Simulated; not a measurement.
# AlBFH₃OS: two torsions, part 2 of 2

Aim: map the energy of AlBFH₃OS, SMILES OB(F)[S][AlH2] over two coordinates, and find its wells, ridges and stiffness.

RKS PBE0-D4/def2-SVP. The steps go on from the part before.

## (4) Point (−180°, −180°)

File input.yaml:

```yaml
crystal:
  periodic: [false, false, false]
  atoms:
    - { symbol: O, position_ang: [1.379735, 0.077947, 2.111817] }
    - { symbol: B, position_ang: [0.71588, -0.207306, 0.977461] }
    - { symbol: F, position_ang: [0.785632, -1.453584, 0.529503] }
    - { symbol: S, position_ang: [-0.246048, 1.078762, 0.089524] }
    - { symbol: Al, position_ang: [-1.080649, 0.017125, -1.649236] }
    - { symbol: H, position_ang: [1.290516, 0.996435, 2.384495] }
    - { symbol: H, position_ang: [-1.964557, 0.943725, -2.578626] }
    - { symbol: H, position_ang: [-0.803786, -1.514654, -1.910459] }
basis:
  gaussian: { orbitals: def2-SVP }
hamiltonian:
  xc: pbe0
  dispersion: d4
output:
  forces: true
```

Started as:

```console
dft run input.yaml --threads 1 --pin off --max-ram 2560MiB --backend cpu --events-out ev --progress --plain --runs-dir out
```

The log of the run:

```text
Warning: RAYON_NUM_THREADS=1 ignored (pool sized by the plan → 1); use --threads N
Engine: dft, aarch64-unknown-linux-gnu
Functional definition: PBE0
  parameter a = 0.25
  parameter kappa = 0.804
  parameter beta = 0.06672455060314922
  exchange = (1 - a)*pbe_x(kappa = kappa, mu = beta*pi^2/3) + a*exact_x
  correlation = pbe_c(beta = beta)
870 factors; integrals over basis functions are off by at most 1.3e-3 eV
mean field evaluation 1: about -22899.6737 eV, gradient 4.7e1 eV
mean field evaluation 2: about -22895.5216 eV, gradient 6.8e1 eV
mean field evaluation 4: about -22903.5556 eV, gradient 2.5e0 eV
mean field evaluation 8: about -22903.7054 eV, gradient 3.0e-1 eV
mean field evaluation 16: about -22903.7056 eV, gradient 1.9e-5 eV
mean field -22903.70558655 eV, -841.6956556166 hartree, gradient 1.9e-5 eV, S^2 0.000000; 0 other end points of the search recorded, 0 dependent functions left out
the calculation of the forces begins
reference -22903.70561628 eV, -841.6956567089 hartree; 27, 27 occupied and 66, 66 virtual orbitals, 870 factors
Total energy: -22903.85639499 eV, -841.7011977243 hartree
Atom 0 at     1.379735     0.077947     2.111817 Å, force     0.000918     0.000084     0.000627 eV/Å
Atom 1 at     0.715880    -0.207306     0.977461 Å, force    -0.000267    -0.002701     0.000033 eV/Å
Atom 2 at     0.785632    -1.453584     0.529503 Å, force     0.000304     0.000195     0.000056 eV/Å
Atom 3 at    -0.246048     1.078762     0.089524 Å, force    -0.000535     0.002200    -0.000265 eV/Å
Atom 4 at    -1.080649     0.017125    -1.649236 Å, force    -0.000167    -0.000026    -0.000530 eV/Å
Atom 5 at     1.290516     0.996435     2.384495 Å, force    -0.000255     0.000483    -0.000007 eV/Å
Atom 6 at    -1.964557     0.943725    -2.578626 Å, force    -0.000099     0.000026    -0.000026 eV/Å
Atom 7 at    -0.803786    -1.514654    -1.910459 Å, force     0.000101    -0.000261     0.000113 eV/Å
Dipole moment:    -0.063321     0.241889     0.011312 e Å
```

It took 3.8 s on 1 thread of Arm Neoverse V1, shared host; peak memory 0.17 GiB.

That is 0.000 eV from the zero.

## (5) Grid point (−160°, −20°)

File input.yaml:

```yaml
crystal:
  periodic: [false, false, false]
  atoms:
    - { symbol: O, position_ang: [1.379735, 0.077947, 2.111817] }
    - { symbol: B, position_ang: [0.71588, -0.207306, 0.977461] }
    - { symbol: F, position_ang: [0.785632, -1.453584, 0.529503] }
    - { symbol: S, position_ang: [-0.246048, 1.078762, 0.089524] }
    - { symbol: Al, position_ang: [-1.639672, -0.069854, -1.169608] }
    - { symbol: H, position_ang: [1.290516, 0.996435, 2.384495] }
    - { symbol: H, position_ang: [-1.176505, -1.564063, -1.407225] }
    - { symbol: H, position_ang: [-2.95871, 0.566138, -1.758581] }
basis:
  gaussian: { orbitals: def2-SVP }
hamiltonian:
  xc: pbe0
  dispersion: d4
output:
  forces: true
```

Started as:

```console
dft run input.yaml --threads 1 --pin off --max-ram 2560MiB --backend cpu --events-out ev --progress --plain --runs-dir out
```

The log of the run:

```text
Warning: RAYON_NUM_THREADS=1 ignored (pool sized by the plan → 1); use --threads N
Engine: dft, aarch64-unknown-linux-gnu
Functional definition: PBE0
  parameter a = 0.25
  parameter kappa = 0.804
  parameter beta = 0.06672455060314922
  exchange = (1 - a)*pbe_x(kappa = kappa, mu = beta*pi^2/3) + a*exact_x
  correlation = pbe_c(beta = beta)
870 factors; integrals over basis functions are off by at most 1.3e-3 eV
mean field evaluation 1: about -22899.5596 eV, gradient 4.7e1 eV
mean field evaluation 2: about -22895.3758 eV, gradient 6.8e1 eV
mean field evaluation 4: about -22903.4762 eV, gradient 2.6e0 eV
mean field evaluation 8: about -22903.6276 eV, gradient 2.9e-1 eV
mean field evaluation 16: about -22903.6278 eV, gradient 1.9e-5 eV
mean field -22903.62782965 eV, -841.6927981030 hartree, gradient 1.9e-5 eV, S^2 0.000000; 0 other end points of the search recorded, 0 dependent functions left out
the calculation of the forces begins
reference -22903.62785919 eV, -841.6927991886 hartree; 27, 27 occupied and 66, 66 virtual orbitals, 870 factors
Total energy: -22903.77905934 eV, -841.6983556917 hartree
Atom 0 at     1.379735     0.077947     2.111817 Å, force     0.034501     0.038120    -0.049540 eV/Å
Atom 1 at     0.715880    -0.207306     0.977461 Å, force     0.002663    -0.190273    -0.113990 eV/Å
Atom 2 at     0.785632    -1.453584     0.529503 Å, force     0.003184     0.058387     0.073656 eV/Å
Atom 3 at    -0.246048     1.078762     0.089524 Å, force    -0.181047     0.354734     0.098638 eV/Å
Atom 4 at    -1.639672    -0.069854    -1.169608 Å, force     0.306924    -0.437320     0.040606 eV/Å
Atom 5 at     1.290516     0.996435     2.384495 Å, force    -0.021966     0.007802     0.008528 eV/Å
Atom 6 at    -1.176505    -1.564063    -1.407225 Å, force    -0.189195    -0.013007    -0.091218 eV/Å
Atom 7 at    -2.958710     0.566138    -1.758581 Å, force     0.044937     0.181557     0.033322 eV/Å
Dipole moment:    -0.158873     0.294789     0.034066 e Å
```

It took 3.7 s on 1 thread of Arm Neoverse V1, shared host; peak memory 0.17 GiB.

On the map this point reads 0.077 eV.

## (6) The map

308 points were computed, 16 more follow by symmetry. Energies in eV, from the relaxed molecule at the same level; the table lists every other line.

```csv
"dihedral B2–S4–Al5–H7 (°) ↓, dihedral O1–B2–S4–Al5 (°) →",−180,−140,−100,−60,−20,20,60,100,140
140,0.057,0.123,0.224,0.281,0.343,0.216,0.217,0.225,0.115
100,0.149,0.240,0.369,0.409,0.520,0.481,0.388,0.379,0.251
60,0.127,0.194,0.318,0.308,0.342,0.466,0.376,0.334,0.223
20,0.060,0.081,0.173,0.173,0.106,0.211,0.220,0.182,0.103
−20,0.060,0.103,0.182,0.220,0.211,0.106,0.173,0.173,0.081
−60,0.127,0.223,0.334,0.376,0.466,0.342,0.308,0.318,0.194
−100,0.149,0.251,0.379,0.388,0.481,0.520,0.409,0.369,0.240
−140,0.057,0.115,0.225,0.217,0.216,0.342,0.281,0.224,0.123
−180,0.000,0.035,0.125,0.152,0.130,0.130,0.152,0.125,0.035
```

On the same grid, largest force on an atom (eV/Å):

| dihedral B2–S4–Al5–H7 (°) ↓, dihedral O1–B2–S4–Al5 (°) → | −180 | −140 | −100 | −60 | −20 | 20 | 60 | 100 | 140 |
| --- | --- | --- | --- | --- | --- | --- | --- | --- | --- |
| 140 | 0.28 | 0.23 | 0.41 | 0.42 | 0.48 | 0.57 | 0.50 | 0.54 | 0.40 |
| 100 | 0.44 | 0.35 | 0.37 | 0.50 | 0.63 | 0.62 | 0.49 | 0.42 | 0.51 |
| 60 | 0.56 | 0.43 | 0.61 | 0.81 | 0.78 | 0.59 | 0.48 | 0.59 | 0.58 |
| 20 | 0.53 | 0.51 | 0.65 | 0.74 | 0.74 | 0.56 | 0.57 | 0.62 | 0.54 |
| −20 | 0.53 | 0.54 | 0.62 | 0.57 | 0.56 | 0.74 | 0.74 | 0.65 | 0.51 |
| −60 | 0.56 | 0.58 | 0.59 | 0.49 | 0.59 | 0.78 | 0.81 | 0.61 | 0.43 |
| −100 | 0.44 | 0.51 | 0.42 | 0.49 | 0.62 | 0.63 | 0.50 | 0.37 | 0.35 |
| −140 | 0.28 | 0.41 | 0.54 | 0.50 | 0.57 | 0.48 | 0.42 | 0.41 | 0.23 |
| −180 | 0.00 | 0.19 | 0.44 | 0.42 | 0.60 | 0.60 | 0.42 | 0.44 | 0.19 |

Energy (eV) at eleven even steps along the easiest path on the interpolated surface, from (−180°, −180°): 0.000, 0.004, 0.026, 0.058, 0.107, 0.140, 0.148, 0.148, 0.143, 0.121, 0.104.

## (7) Summary of results

This closing draws on all 2 parts.

```
                       quantity                                                                    value
                   lowest point                                                 (−180°, −180°), 0.000 eV
         highest computed point                                    (0°, 100°), 0.551 eV above the lowest
largest force on an atom (eV/Å)  0.00 at (−180°, −180°) to 0.83 at (−40°, 60°); 0.00 at the lowest point
        time for the whole task                                          22 min on 1 thread, shared host
```

What this shows: The lowest computed point is at (−180°, −180°), 0.000 eV from the relaxed molecule at the same level. Higher local minima lie near (−180°, 0°) (0.050 eV above the lowest at that grid point); (0°, 0°) (0.081 eV above the lowest at that grid point); (0°, −180°) (0.104 eV above the lowest at that grid point). The highest computed point, (0°, 100°), lies 0.551 eV above the lowest. On the interpolated surface the easiest way out of the lowest well to the well at (0°, −180°) passes a barrier of about 0.15 eV. Round the minimum the valley is somewhat tilted: raising dihedral O1–B2–S4–Al5 shifts the best value of dihedral B2–S4–Al5–H7 upwards (coupling k₁₂/√(k₁₁k₂₂) about −0.4).
